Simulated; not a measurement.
# RbCdGaC6N6: a trial structure relaxed

Aim: relax a trial structure of RbCdGaC6N6 and see where it ends.

Program: an electronic-structure code. Level of theory: DFT PBE, scalar-relativistic, plane waves, PAW. These are calculated values, not measurements.

### Step 1. The structure to begin with

The structure is cubic, space group F-43m (No. 216). The conventional cell has a = 10.327 Å, b = 10.327 Å, c = 10.327 Å, α = 90.00°, β = 90.00°, γ = 90.00°. Around Rb (site symmetry -43m) lie 12 N at 3.68 Å and 12 C at 3.71 Å. Cd (site symmetry -43m) has 6 N at 2.10 Å as nearest neighbours. Around Ga (site symmetry -43m) lie 6 C at 1.90 Å. C (site symmetry 2mm) is surrounded by 1 N at 1.17 Å. N (site symmetry 2mm) has 1 C at 1.17 Å as nearest neighbours.

Coordinates:

```
Rb Cd Ga C N
1.0
     0.00000    5.16350    5.16350
     5.16350    0.00000    5.16350
     5.16350    5.16350    0.00000
Rb Cd Ga C N
1 1 1 6 6
Direct
  0.75000 0.75000 0.75000
  0.50000 0.50000 0.50000
  0.00000 0.00000 0.00000
  0.81640 0.18360 0.18360
  0.18360 0.18360 0.81640
  0.81640 0.18360 0.81640
  0.18360 0.81640 0.81640
  0.81640 0.81640 0.18360
  0.18360 0.81640 0.18360
  0.70311 0.29689 0.29689
  0.29689 0.29689 0.70311
  0.70311 0.29689 0.70311
  0.29689 0.70311 0.70311
  0.70311 0.70311 0.29689
  0.29689 0.70311 0.29689
```

Recipe of the guess: cyanide-bridged rock-salt net of two metals, 1 guest cations a cell (F-43m, No. 216). Lengths come from tabulated atomic sizes and are only a guess.

### Step 2. A first look at the guess

Input file input.yaml:

```yaml
crystal:
  lattice:
    - [0.0, 5.1635, 5.1635]
    - [5.1635, 0.0, 5.1635]
    - [5.1635, 5.1635, 0.0]
  atoms:
    - { symbol: Rb, position: [0.75, 0.75, 0.75] }
    - { symbol: Cd, position: [0.5, 0.5, 0.5] }
    - { symbol: Ga, position: [0.0, 0.0, 0.0] }
    - { symbol: C, position: [0.8164036, 0.1835964, 0.1835964] }
    - { symbol: C, position: [0.1835964, 0.1835964, 0.8164036] }
    - { symbol: C, position: [0.8164036, 0.1835964, 0.8164036] }
    - { symbol: C, position: [0.1835964, 0.8164036, 0.8164036] }
    - { symbol: C, position: [0.8164036, 0.8164036, 0.1835964] }
    - { symbol: C, position: [0.1835964, 0.8164036, 0.1835964] }
    - { symbol: "N", position: [0.70310836, 0.29689164, 0.29689164] }
    - { symbol: "N", position: [0.29689164, 0.29689164, 0.70310836] }
    - { symbol: "N", position: [0.70310836, 0.29689164, 0.70310836] }
    - { symbol: "N", position: [0.29689164, 0.70310836, 0.70310836] }
    - { symbol: "N", position: [0.70310836, 0.70310836, 0.29689164] }
    - { symbol: "N", position: [0.29689164, 0.70310836, 0.29689164] }
basis:
  ecutwfc: 420
kpoints:
  mp_grid: { grid: [4, 4, 4] }
hamiltonian:
  xc: pbe
scf:
  occupations: { method: gaussian, width: 0.1 }
  lower_state_search: "off"
output:
  forces: true
  stress: true
  eigenvalues: true
```

The run is started by

```
dft run input.yaml --threads 1 --pin off --max-ram 2560MiB --backend cpu --events-out ev --progress --plain --runs-dir out
```

Output (excerpt; [...] marks lines left out):

```text
[...]
SCF converged after 9 iterations
Free energy (F): -19106.268560 eV
[...]
E sigma→0 (E₀):  -19106.268560 eV
Fermi energy:    3.845423 eV
[...]
--- Forces (eV/Å), atoms counted from 1 ---
  atom   1  Rb     0.00000000    -0.00000000     0.00000000
  atom   2  Cd     0.00000000    -0.00000000     0.00000000
  atom   3  Ga    -0.00000000     0.00000000     0.00000000
  atom   4  C      4.27676818     0.00000000    -0.00000000
  atom   5  C     -0.00000000     0.00000000     4.27676818
  atom   6  C      0.00000000    -4.27676818    -0.00000000
  atom   7  C     -4.27676818    -0.00000000     0.00000000
  atom   8  C      0.00000000    -0.00000000    -4.27676818
[...]
--- Stress (GPa, compression-positive) ---
       16.372383      -0.000000      -0.000000
       -0.000000      16.372383       0.000000
       -0.000000       0.000000      16.372383
  P = ⅓ Tr σ = 16.3724 GPa (163.724 kbar)
--- Band table (eV; the first three rows and the last of 8) ---
[...]
```

Run time: 12 s. Hardware: 1 thread of Arm Neoverse V1, shared host; peak memory 0.51 GiB.

From the probe: pressure 16.4 GPa, largest force 4.28 eV/Å, gap on this mesh 3.28 eV. A guess like this is first relaxed loosely on the coarse mesh.

(Part 1 of 3 ends here.)
